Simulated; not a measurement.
# r2SCAN0/def2-SVP (core potential) run of SnH2F2 (SMILES [F][SnH2][F])

Aim: the electronic atomisation energy of SnH2F2 at r2SCAN0/def2-SVP (core potential), from 4 runs. 

The calculation is run with an electronic-structure code.

44 further runs of the same task are left out: 44 set aside as unsound or not needed.

### 1 The structure to begin with

SnH2F2: 5 atoms, total charge 0, spin state singlet. As SMILES, `[F][SnH2][F]`. Geometry: relaxed at PBE0-D4/def2-TZVP.

Bond lengths: F1–Sn2 1.909 Å, Sn2–F3 1.909 Å, Sn2–H4 1.692 Å, Sn2–H5 1.692 Å. Angles: F1–Sn2–F3 103.3°, F1–Sn2–H4 107.1°, F1–Sn2–H5 107.1°, F3–Sn2–H4 107.1°, F3–Sn2–H5 107.1°, H4–Sn2–H5 123.6°.

### 2 The energy at r2SCAN0/def2-SVP (core potential)

File input.yaml:

```yaml
crystal:
  periodic: [false, false, false]
  atoms:
    - symbol: F
      position_ang: [-0.343500, -0.356300, 1.741400]
    - symbol: Sn
      position_ang: [0.128900, -0.073200, -0.086200]
    - symbol: F
      position_ang: [-1.231200, 1.110700, -0.712400]
    - symbol: H
      position_ang: [-0.087400, -1.547100, -0.889100]
    - symbol: H
      position_ang: [1.583200, 0.792100, -0.095000]
basis:
  gaussian:
    orbitals: def2-SVP
hamiltonian:
  xc: {name: r2SCAN0}
accuracy: high
output: {orbitals: {seedname: orbitals}}
```

Launch:

```console
$ dft run input.yaml --threads 1 --pin off --max-ram 3480MiB --events-out events.jsonl --progress --plain --runs-dir runs
```

Output:

```text
Warning: RAYON_NUM_THREADS=1 ignored (pool sized by the plan → 1); use --threads N
Functional definition: r2SCAN0
  name "r2SCAN0"
  parameter a = 0.25
  parameter k0 = 0.174
  parameter k1 = 0.065
  parameter a1 = 4.9479
  exchange = (1 - a)*r2scan_x(k0 = k0, k1 = k1, a1 = a1) + a*exact_x
  correlation = r2scan_c
1430 factors; integrals over basis functions are off by at most 3.4e-9 eV
mean field evaluation 1: about -11288.8767 eV, gradient 4.7e1 eV
mean field evaluation 2: about -11282.2836 eV, gradient 8.0e1 eV
mean field evaluation 4: about -11292.4095 eV, gradient 1.4e0 eV
mean field evaluation 8: about -11292.4896 eV, gradient 1.3e-2 eV
mean field evaluation 16: about -11292.4896 eV, gradient 3.9e-6 eV
mean field -11292.48958415 eV, -414.9913378932 hartree, gradient 5.8e-8 eV, S^2 0.000000; 0 other end points of the search recorded, 0 dependent functions left out
reference -11292.48958487 eV, -414.9913379197 hartree; 21, 21 occupied and 43, 43 virtual orbitals, 1430 factors
Total energy: -11292.48958487 eV, -414.9913379197 hartree
```

Wall time 9.3 s (1 thread of Intel Xeon Platinum 8259CL at 2.50GHz (Skylake/Cascade Lake), shared host); peak memory 0.24 GiB.

### 3 The F atom, same level

File molecule.yaml:

```yaml
crystal:
  periodic: [false, false, false]
  atoms:
    - {symbol: F, position_ang: [0.000000, 0.000000, 0.000000]}
basis:
  gaussian: {orbitals: def2-SVP}
accuracy: high
magnetization: {spin_polarized: true, initial_magnetization: 1}
hamiltonian: {xc: {name: r2SCAN0}}
```

Run the same way, it converges to -99.59319 Eh (log not shown).

### 4 The H atom at the same level

File molecule.yaml:

```yaml
crystal:
  periodic: [false, false, false]
  atoms:
    - {symbol: H, position_ang: [0.000000, 0.000000, 0.000000]}
basis:
  gaussian:
    orbitals: def2-SVP
magnetization:
  spin_polarized: true
  initial_magnetization: 1
hamiltonian:
  xc: {name: r2SCAN0}
accuracy: high
```

Run the same way, it converges to -0.49923 Eh (log not shown).

### 5 The Sn atom, same level

File input.yaml:

```yaml
crystal:
  periodic: [false, false, false]
  atoms:
    - {symbol: Sn, position_ang: [0.000000, 0.000000, 0.000000]}
basis:
  gaussian: {orbitals: def2-SVP}
hamiltonian: {xc: {name: r2SCAN0}}
total_charge: 0
accuracy: high
magnetization: {spin_polarized: true, initial_magnetization: 2}
```

Run the same way, it converges to -214.30120 Eh (log not shown).

### 6 What came out

Level: r2SCAN0/def2-SVP (core potential).

```
                     quantity          value
       molecule: total energy  -414.99134 Eh
        molecule: HOMO energy       -9.99 eV
        molecule: LUMO energy       -0.45 eV
      molecule: HOMO–LUMO gap        9.53 eV
         F atom: total energy   -99.59319 Eh
                 F atom: ⟨S²⟩          0.752
         H atom: total energy    -0.49923 Eh
                 H atom: ⟨S²⟩          0.750
        Sn atom: total energy  -214.30120 Eh
                Sn atom: ⟨S²⟩          2.005
electronic atomisation energy      13.750 eV
```

What this shows: Taking the molecule apart into free atoms costs 13.75 eV (1327 kJ/mol), before zero-point energy and without spin-orbit coupling.
